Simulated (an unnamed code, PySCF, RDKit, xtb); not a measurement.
# Solving AlSi2NH−, step by step, part 2 of 2

Only the formula AlSi2NH− is given (charge -1). Aim: find the structure of lowest free energy at 400 K, then its properties.

xtb, the unnamed code and PySCF; isolated molecules.

### Step 12. c058a at CCSD(T)/def2-SVPD

File input.yaml:

```yaml
crystal:
  periodic: [false, false, false]
  atoms:
    - symbol: Al
      position_ang: [-1.834538, 2.231773, -0.588309]
    - symbol: N
      position_ang: [-2.233147, 1.209374, 0.897162]
    - symbol: Si
      position_ang: [-4.057598, 2.283311, -1.800280]
    - symbol: Si
      position_ang: [-3.783485, 0.946545, 0.272329]
    - symbol: H
      position_ang: [-3.719232, 1.079120, -2.704163]
basis:
  gaussian: {orbitals: def2-SVPD}
total_charge: -1
correlation: {method: ccsd_t, frozen_orbitals: {Al: 5, Si: 5, H: 0, "N": 1}}
```

Launch:

```console
$ dft run input.yaml --threads 1 --pin off --max-ram 2610MiB --events-out events.jsonl --progress --plain --runs-dir runs
```

Output, shortened:

```text
Warning: RAYON_NUM_THREADS=1 ignored (pool sized by the plan → 1); use --threads N
Functional definition: HF
  name "HF"
[...]
947 factors; integrals over basis functions are off by at most 5.3e-4 eV
[...]
mean field -23795.48296780 eV, -874.4678699091 hartree, gradient 2.1e-6 eV, S^2 0.000000; 0 other end points of the search recorded, 0 dependent functions left out; unrestricted orbitals would lower it
16 core orbitals not correlated: weight in the atoms' cores, before any rotation towards them, 1.000 or more for the frozen orbitals, at most 0.000 for the correlated occupied ones
reference -23795.48296780 eV, -874.4678699091 hartree; 9, 9 occupied and 75, 75 virtual orbitals, 947 factors
second order -12.19397910 eV of doubles, -0.00000000 eV of singles
cycle   1  -12.02246554 eV  change    1.7e-1 eV  update   1.7e-1
[...]
cycle  15  -12.78338718 eV  change    4.7e-6 eV  update   1.2e-5
perturbative correction -0.87521461 eV, -0.0321635438 hartree
Total energy: -23809.14156960 eV, -874.9698142669 hartree
```

Wall time 14 s (1 thread of Intel Xeon at 2.70GHz, shared host).

For c291ar, c058a, c224 the log finds that unrestricted Hartree-Fock orbitals lie lower, a sign to watch the closed-shell reference there.

### Step 13. The ranking

Energies in kcal/mol from c291ar; G adds the thermal terms to the CCSD(T)/def2-SVPD + MP2/def2-TZVPPD - MP2/def2-SVPD energy.

| label | SMILES | spin | B3LYP-D3(BJ)/def2-SVPD | HF/def2-SVPD | MP2/def2-SVPD | CCSD(T)/def2-SVPD + MP2/def2-TZVPPD - MP2/def2-SVPD | G | share at equilibrium | T1 |
| --- | --- | --- | --- | --- | --- | --- | --- | --- | --- |
| c291ar | [NH]1[Al][Si][Si]1 ‡ | singlet | 0.0 | 0.0 | 0.0 | 0.0 | 0.0 | 63.3 % | 0.030 |
| c058a | [N]1[Al]2[SiH][Si]12 ‡ | singlet | 6.0 | 11.2 | 4.7 | 3.6 | 0.4 | 36.7 % | 0.032 |
| c224 | [NH][Al]1[Si][Si]1 ‡ | singlet | 13.4 | 14.6 | 5.6 | 11.1 | 8.0 | < 0.1 % | 0.025 |

‡ marks the bonded skeleton alone, with all bonds drawn single: no Lewis structure was assigned that passes a check against the bond lengths.

Lowest found: c291ar, `[NH]1[Al][Si][Si]1` ‡, a singlet of point group C1. Bond lengths: Al1–N2 1.908 Å, Al1–Si3 2.584 Å, N2–Si4 1.874 Å, Si3–Si4 2.252 Å, N2–H5 1.018 Å. Angles: Al1–N2–Si4 114.2°, N2–Al1–Si3 55.5°, Al1–Si3–Si4 81.7°, N2–Si4–Si3 62.9°, Al1–N2–H5 127.2°, Si4–N2–H5 118.7°.

```xyz
5

Al   -1.4067    0.9953   -0.7166
N    -3.1728    1.5080   -0.2099
Si   -3.0460    2.2919   -2.2364
Si   -4.5167    0.8440   -1.3345
H    -3.4394    2.1071    0.5681
```

‡ marks the bonded skeleton alone, with all bonds drawn single: no Lewis structure was assigned that passes a check against the bond lengths.

### Step 14. Density, orbitals and dipole (PBE0/def2-TZVPD)

File input.yaml:

```yaml
crystal:
  periodic: [false, false, false]
  atoms:
    - {symbol: Al, position_ang: [-1.406731, 0.995274, -0.716612]}
    - {symbol: N, position_ang: [-3.172812, 1.507972, -0.209930]}
    - {symbol: Si, position_ang: [-3.045960, 2.291882, -2.236352]}
    - {symbol: Si, position_ang: [-4.516706, 0.843956, -1.334497]}
    - {symbol: H, position_ang: [-3.439427, 2.107062, 0.568112]}
basis:
  gaussian: {orbitals: def2-TZVPD}
hamiltonian: {xc: pbe0}
total_charge: -1
output: {forces: true, orbitals: {seedname: orbitals}}
```

Launch:

```console
$ dft run input.yaml --threads 1 --pin off --max-ram 2610MiB --events-out events.jsonl --progress --plain --runs-dir runs
```

Output, shortened:

```text
Warning: RAYON_NUM_THREADS=1 ignored (pool sized by the plan → 1); use --threads N
Functional definition: PBE0
  name "PBE0"
[...]
1116 factors; their error is unknown
[...]
mean field -23848.46795475 eV, -876.4150322648 hartree, gradient 2.6e-5 eV, S^2 0.000000; 0 other end points of the search recorded, 0 dependent functions left out
[...]
reference -23848.46798543 eV, -876.4150333924 hartree; 25, 25 occupied and 150, 150 virtual orbitals, 1116 factors
[...]
Atom 0 at    -1.406731     0.995274    -0.716612 Å, force    -0.438816     0.161788    -0.070623 eV/Å
Atom 1 at    -3.172812     1.507972    -0.209930 Å, force    -0.095413    -0.077917    -0.303526 eV/Å
Atom 2 at    -3.045960     2.291882    -2.236352 Å, force    -0.054978    -0.308795     0.428553 eV/Å
Atom 3 at    -4.516706     0.843956    -1.334497 Å, force     0.554785     0.327187     0.192618 eV/Å
Atom 4 at    -3.439427     2.107062     0.568112 Å, force     0.034423    -0.102263    -0.247021 eV/Å
Dipole moment:    -0.178743     0.154290     0.295771 e Å
```

Run time: 8.4 s. Hardware: 1 thread of Intel Xeon at 2.70GHz, shared host.

### Step 15. Frequencies after a tight-binding relaxation (GFN2-xTB)

File start.xyz:

```xyz
5
c291ar
Al    -1.406731     0.995274    -0.716612
N     -3.172812     1.507972    -0.209930
Si    -3.045960     2.291882    -2.236352
Si    -4.516706     0.843956    -1.334497
H     -3.439427     2.107062     0.568112
```

Launch:

```console
$ xtb start.xyz --gfn 2 --ohess tight --chrg -1
```

Output, shortened:

```text
[...]
         ::                     SUMMARY                     ::
         :::::::::::::::::::::::::::::::::::::::::::::::::::::
         :: total energy              -7.970844429949 Eh    ::
         :: gradient norm              0.000035624145 Eh/a0 ::
         :: HOMO-LUMO gap              0.929346384728 eV    ::
         ::.................................................::
         :: SCC energy                -8.031280307566 Eh    ::
         :: -> isotropic ES            0.172080915543 Eh    ::
         :: -> anisotropic ES         -0.031555464224 Eh    ::
         :: -> anisotropic XC         -0.031959093613 Eh    ::
         :: -> dispersion             -0.005159947919 Eh    ::
         :: repulsion energy           0.060435877617 Eh    ::
         :: add. restraining           0.000000000000 Eh    ::
         :: total charge              -0.999999999333 e     ::
         :::::::::::::::::::::::::::::::::::::::::::::::::::::
[...]
          | TOTAL ENERGY               -7.970844429937 Eh   |
          | TOTAL ENTHALPY             -7.948025855557 Eh   |
          | TOTAL FREE ENERGY          -7.984001920044 Eh   |
          | GRADIENT NORM               0.000035627406 Eh/α |
[...]
```

### Step 16. Electronic excitations (TD-CAM-B3LYP/def2-SVPD)

An in-house driver calls PySCF's response routines at TD-CAM-B3LYP/def2-SVPD; it has no typed input.

Output:

```text
coarse grid: 6560 points
cycle   1  E = -876.2786386973  dE =  1.862e-01  |g| = 4.690e-01  |ddm| = 2.960e+00
cycle   2  E = -876.1973026495  dE =  8.134e-02  |g| = 7.702e-01  |ddm| = 1.873e+00
cycle   3  E = -876.3479804097  dE = -1.507e-01  |g| = 7.136e-02  |ddm| = 7.872e-01
cycle   4  E = -876.3496910791  dE = -1.711e-03  |g| = 3.481e-02  |ddm| = 2.252e-01
cycle   5  E = -876.3502626973  dE = -5.716e-04  |g| = 6.974e-03  |ddm| = 1.132e-01
cycle   6  E = -876.3503065681  dE = -4.387e-05  |g| = 4.474e-03  |ddm| = 3.869e-02
cycle   7  E = -876.3503243972  dE = -1.783e-05  |g| = 1.462e-03  |ddm| = 2.031e-02
cycle   8  E = -876.3503298693  dE = -5.472e-06  |g| = 8.164e-04  |ddm| = 1.408e-02
final grid: 52112 points
cycle   9  E = -876.4627988542  dE = -5.861e-06  |g| = 1.992e-03  |ddm| = 1.634e-02
cycle  10  E = -876.4627979126  dE =  9.416e-07  |g| = 3.018e-03  |ddm| = 4.828e-03
cycle  11  E = -876.4628000183  dE = -2.106e-06  |g| = 2.736e-04  |ddm| = 2.673e-03
cycle  12  E = -876.4628000706  dE = -5.223e-08  |g| = 1.511e-04  |ddm| = 9.372e-04
cycle  13  E = -876.4628000973  dE = -2.675e-08  |g| = 8.275e-05  |ddm| = 5.068e-04
cycle  14  E = -876.4628001065  dE = -9.228e-09  |g| = 2.796e-05  |ddm| = 3.393e-04
cycle  15  E = -876.4628001088  dE = -2.287e-09  |g| = 1.051e-05  |ddm| = 2.265e-04
cycle  16  E = -876.4628001090  dE = -1.592e-10  |g| = 2.770e-06  |ddm| = 5.930e-05
converged SCF energy = -876.4628001090

Static polarisability (au): isotropic 154.991, principal 107.610 153.246 204.117

Singlet excitations
state   eV       nm        f      main configurations
  1   2.1708    571.1   0.00800   H-1->L 0.62, H->L 0.27
  2   2.3412    529.6   0.01539   H->L 0.48, H-1->L 0.26, H->L+1 0.17
  3   2.5996    476.9   0.04005   H->L+1 0.65, H->L 0.13, H->L+2 0.11
  4   2.8627    433.1   0.00790   H->L+2 0.70, H->L+1 0.09
  5   3.1896    388.7   0.01081   H-1->L+2 0.53, H-1->L+1 0.35
  6   3.3703    367.9   0.11594   H-1->L+1 0.45, H-1->L+2 0.30
  7   3.5298    351.2   0.11302   H->L+3 0.68, H->L+4 0.15
  8   3.8762    319.9   0.00711   H-2->L 0.39, H-1->L+3 0.22, H->L+4 0.14

Triplet excitations (Tamm-Dancoff, eV): 1.3803 1.6479 2.0043
```

The roots found:

| excited state | energy (eV) | strength |
| --- | --- | --- |
| 1 | 2.171 | 0.0080 |
| 2 | 2.341 | 0.0154 |
| 3 | 2.600 | 0.0401 |
| 4 | 2.863 | 0.0079 |
| 5 | 3.190 | 0.0108 |
| 6 | 3.370 | 0.1159 |
| 7 | 3.530 | 0.1130 |
| 8 | 3.876 | 0.0071 |

### Step 17. NMR shieldings (GIAO PBE0/pcSseg-1)

An in-house driver calls PySCF's response routines at GIAO PBE0/pcSseg-1; it has no typed input.

Output:

```text
coarse grid: 6560 points
cycle   1  E = -876.2432493377  dE =  2.136e-01  |g| = 4.714e-01  |ddm| = 2.404e+00
cycle   2  E = -876.0487933852  dE =  1.945e-01  |g| = 9.811e-01  |ddm| = 1.626e+00
cycle   3  E = -876.3062424412  dE = -2.574e-01  |g| = 1.172e-01  |ddm| = 9.649e-01
cycle   4  E = -876.3096519526  dE = -3.410e-03  |g| = 6.781e-02  |ddm| = 2.879e-01
cycle   5  E = -876.3113785893  dE = -1.727e-03  |g| = 2.293e-02  |ddm| = 1.449e-01
cycle   6  E = -876.3115869926  dE = -2.084e-04  |g| = 7.088e-03  |ddm| = 5.002e-02
cycle   7  E = -876.3116076189  dE = -2.063e-05  |g| = 2.317e-03  |ddm| = 1.663e-02
cycle   8  E = -876.3116102009  dE = -2.582e-06  |g| = 2.888e-04  |ddm| = 4.848e-03
final grid: 52112 points
cycle   9  E = -876.3299007615  dE = -6.746e-06  |g| = 5.014e-03  |ddm| = 1.106e-02
cycle  10  E = -876.3298847210  dE =  1.604e-05  |g| = 9.538e-03  |ddm| = 1.110e-02
cycle  11  E = -876.3299055360  dE = -2.082e-05  |g| = 1.198e-03  |ddm| = 8.134e-03
cycle  12  E = -876.3299058984  dE = -3.623e-07  |g| = 4.362e-04  |ddm| = 2.261e-03
cycle  13  E = -876.3299059809  dE = -8.252e-08  |g| = 1.113e-04  |ddm| = 9.069e-04
cycle  14  E = -876.3299059858  dE = -4.896e-09  |g| = 3.340e-05  |ddm| = 2.373e-04
cycle  15  E = -876.3299059862  dE = -4.381e-10  |g| = 1.231e-05  |ddm| = 7.717e-05
converged SCF energy = -876.3299059862

GIAO shielding tensors (ppm)
atom      isotropic    diamagn.    paramagn.     s11        s22        s33       span
  0 Al     416.042     794.643    -378.601    133.221    415.577    699.329    566.108
  1 N      175.612     323.607    -147.995     -7.905    215.873    318.868    326.773
  2 Si     187.253     880.671    -693.419   -556.617    293.243    825.131   1381.748
  3 Si     -11.855     879.274    -891.130  -1059.808    349.924    674.319   1734.127
  4 H       26.243      34.563      -8.320     19.499     23.284     35.948     16.449
```

Isotropic shieldings (absolute, not shifts):

| atoms | shielding (ppm) |
| --- | --- |
| Al1 | 416.0 |
| N2 | 175.6 |
| Si3 | 187.3 |
| Si4 | -11.9 |
| H5 | 26.24 |

### Step 18. One electron fewer at the same geometry (PBE0/def2-TZVPD)

input.yaml, as its differences from that of step 14:

```diff
@@ -9,5 +9,8 @@
 basis:
-  gaussian: {orbitals: def2-TZVPD}
-hamiltonian: {xc: pbe0}
-total_charge: -1
-output: {forces: true, orbitals: {seedname: orbitals}}
+  gaussian:
+    orbitals: def2-TZVPD
+hamiltonian:
+  xc: {name: PBE0}
+magnetization:
+  spin_polarized: true
+  initial_magnetization: 1
```

Launch:

```console
$ dft run input.yaml --threads 1 --pin off --max-ram 2610MiB --events-out events.jsonl --progress --plain --runs-dir runs
```

Output, shortened:

```text
Warning: RAYON_NUM_THREADS=1 ignored (pool sized by the plan → 1); use --threads N
[... 2 set-up lines as earlier in the session ...]
[...]
1116 factors; their error is unknown
[...]
mean field -23846.37098505 eV, -876.3379700498 hartree, gradient 1.3e-5 eV, S^2 0.780668; 4 other end points of the search recorded, 0 dependent functions left out
reference -23846.37101440 eV, -876.3379711285 hartree; 25, 24 occupied and 150, 151 virtual orbitals, 1116 factors
Total energy: -23846.37101440 eV, -876.3379711285 hartree
```

Wall time 36 s (1 thread of Intel Xeon at 2.70GHz, shared host); peak memory 0.7 GiB.

Difference from the parent: 2.10 eV.

### Step 19. The triplet at the same geometry (PBE0/def2-TZVPD)

input.yaml, as its differences from that of step 18:

```diff
@@ -11,6 +11,7 @@
     orbitals: def2-TZVPD
+total_charge: -1
+magnetization:
+  spin_polarized: true
+  initial_magnetization: 2
 hamiltonian:
   xc: {name: PBE0}
-magnetization:
-  spin_polarized: true
-  initial_magnetization: 1
```

Launch:

```console
$ dft run input.yaml --threads 1 --pin off --max-ram 2610MiB --events-out events.jsonl --progress --plain --runs-dir runs
```

Output, shortened:

```text
Warning: RAYON_NUM_THREADS=1 ignored (pool sized by the plan → 1); use --threads N
[... 2 set-up lines as earlier in the session ...]
[...]
1116 factors; their error is unknown
[...]
mean field -23847.16328726 eV, -876.3670866190 hartree, gradient 1.3e-5 eV, S^2 2.031804; 7 other end points of the search recorded, 0 dependent functions left out
reference -23847.16331973 eV, -876.3670878123 hartree; 26, 24 occupied and 149, 151 virtual orbitals, 1116 factors
Total energy: -23847.16331973 eV, -876.3670878123 hartree
```

It took 41 s on 1 thread of Intel Xeon at 2.70GHz, shared host; peak memory 0.71 GiB.

It lies 1.30 eV above the singlet.

### Step 20. Stability of the closed-shell solution (PBE0/def2-SVP)

File calc.py:

```python
from pyscf import gto, dft

mol = gto.M(
    atom=[
    ('Al', (-1.406731, 0.995274, -0.716612)),
    ('N', (-3.172812, 1.507972, -0.209930)),
    ('Si', (-3.045960, 2.291882, -2.236352)),
    ('Si', (-4.516706, 0.843956, -1.334497)),
    ('H', (-3.439427, 2.107062, 0.568112)),
],
    charge=-1,
    basis='def2-svp',
    spin=0,
    max_memory=1860,
    verbose=3,
)

calc0 = dft.RKS(mol)
calc0.xc = 'pbe0'
calc0 = calc0.density_fit(auxbasis='def2-universal-jkfit')
calc0.grids.level = 3
calc0.max_cycle = 100
calc0.kernel()
if not calc0.converged:
    calc0 = calc0.newton().run(calc0.mo_coeff, calc0.mo_occ)

etot = calc0.e_tot
print('E(%s) = %.9f' % ('PBE0', etot))
mo_i, mo_e, stable_i, stable_e = calc0.stability(internal=True, external=True, return_status=True)
print('stable: internal', stable_i, 'external', stable_e)
```

Launch:

```console
$ OMP_NUM_THREADS=1 python calc.py
```

Output:

```text
converged SCF energy = -876.063125977804
E(PBE0) = -876.063125978
<class 'pyscf.df.df_jk.DFRKS'> wavefunction is stable in the internal stability analysis
<class 'pyscf.df.df_jk.DFRKS'> wavefunction is stable in the real -> complex stability analysis
<class 'pyscf.df.df_jk.DFRKS'> wavefunction is stable in the RHF/RKS -> UHF/UKS stability analysis
stable: internal True external True
```

### Step 21. Results

The summary covers parts 1 to 2.

| quantity | value |
| --- | --- |
| lowest structure found | [NH]1[Al][Si][Si]1 ‡, singlet, C1 |
| next finalist | [N]1[Al]2[SiH][Si]12 ‡, singlet, 0.4 kcal/mol higher in G |
| share at equilibrium, among the finalists | 63.3 % |
| funnel | 74 starts, 35 minima at GFN2-xTB, 20 screening runs, 1 rescued, 4 relaxed, 3 ranked |
| harmonic wavenumbers, lowest and highest (B3LYP-D3(BJ)/def2-SVPD) | 177 and 3512 cm⁻¹ |
| rotational constants, same geometry | 0.2036, 0.1088, 0.0806 cm⁻¹ |
| HOMO energy (PBE0/def2-TZVPD) | -0.59 eV |
| LUMO energy (PBE0/def2-TZVPD) | 2.50 eV |
| HOMO–LUMO gap (to an unbound level, set by the basis) (PBE0/def2-TZVPD) | 3.08 eV |
| lowest excitation (TD-CAM-B3LYP/def2-SVPD) | 2.17 eV (f = 0.008) |
| strongest of the states computed, same level | 3.37 eV (f = 0.116) |
| lowest triplet excitation, same level, Tamm-Dancoff | 1.38 eV |
| vertical detachment energy | 2.10 eV |
| vertical triplet less singlet | +1.30 eV |

The lowest structure found is `[NH]1[Al][Si][Si]1` ‡. Its margin of 0.4 kcal/mol is inside the likely error of CCSD(T)/def2-SVPD + MP2/def2-TZVPPD - MP2/def2-SVPD with harmonic terms (about 1.5 kcal/mol), so the order of the first two is not settled. B3LYP-D3(BJ)/def2-SVPD, HF/def2-SVPD and MP2/def2-SVPD already put its bonding pattern lowest among the structures in one piece. A large T1 diagnostic among the finalists warns that one reference determinant may not suffice. It concerns: the winner; the finalist [N]1[Al]2[SiH][Si]12 ‡ (singlet); the finalist [NH][Al]1[Si][Si]1 ‡ (singlet). 3 minima inside the window were never screened. In an anion, excitations above the detachment energy lie in the continuum and hang on the basis, so they needn't be bound states. Lowest found is not proven lowest: the search is finite, and each finalist counts with one conformer.

‡ marks the bonded skeleton alone, with all bonds drawn single: no Lewis structure was assigned that passes a check against the bond lengths.
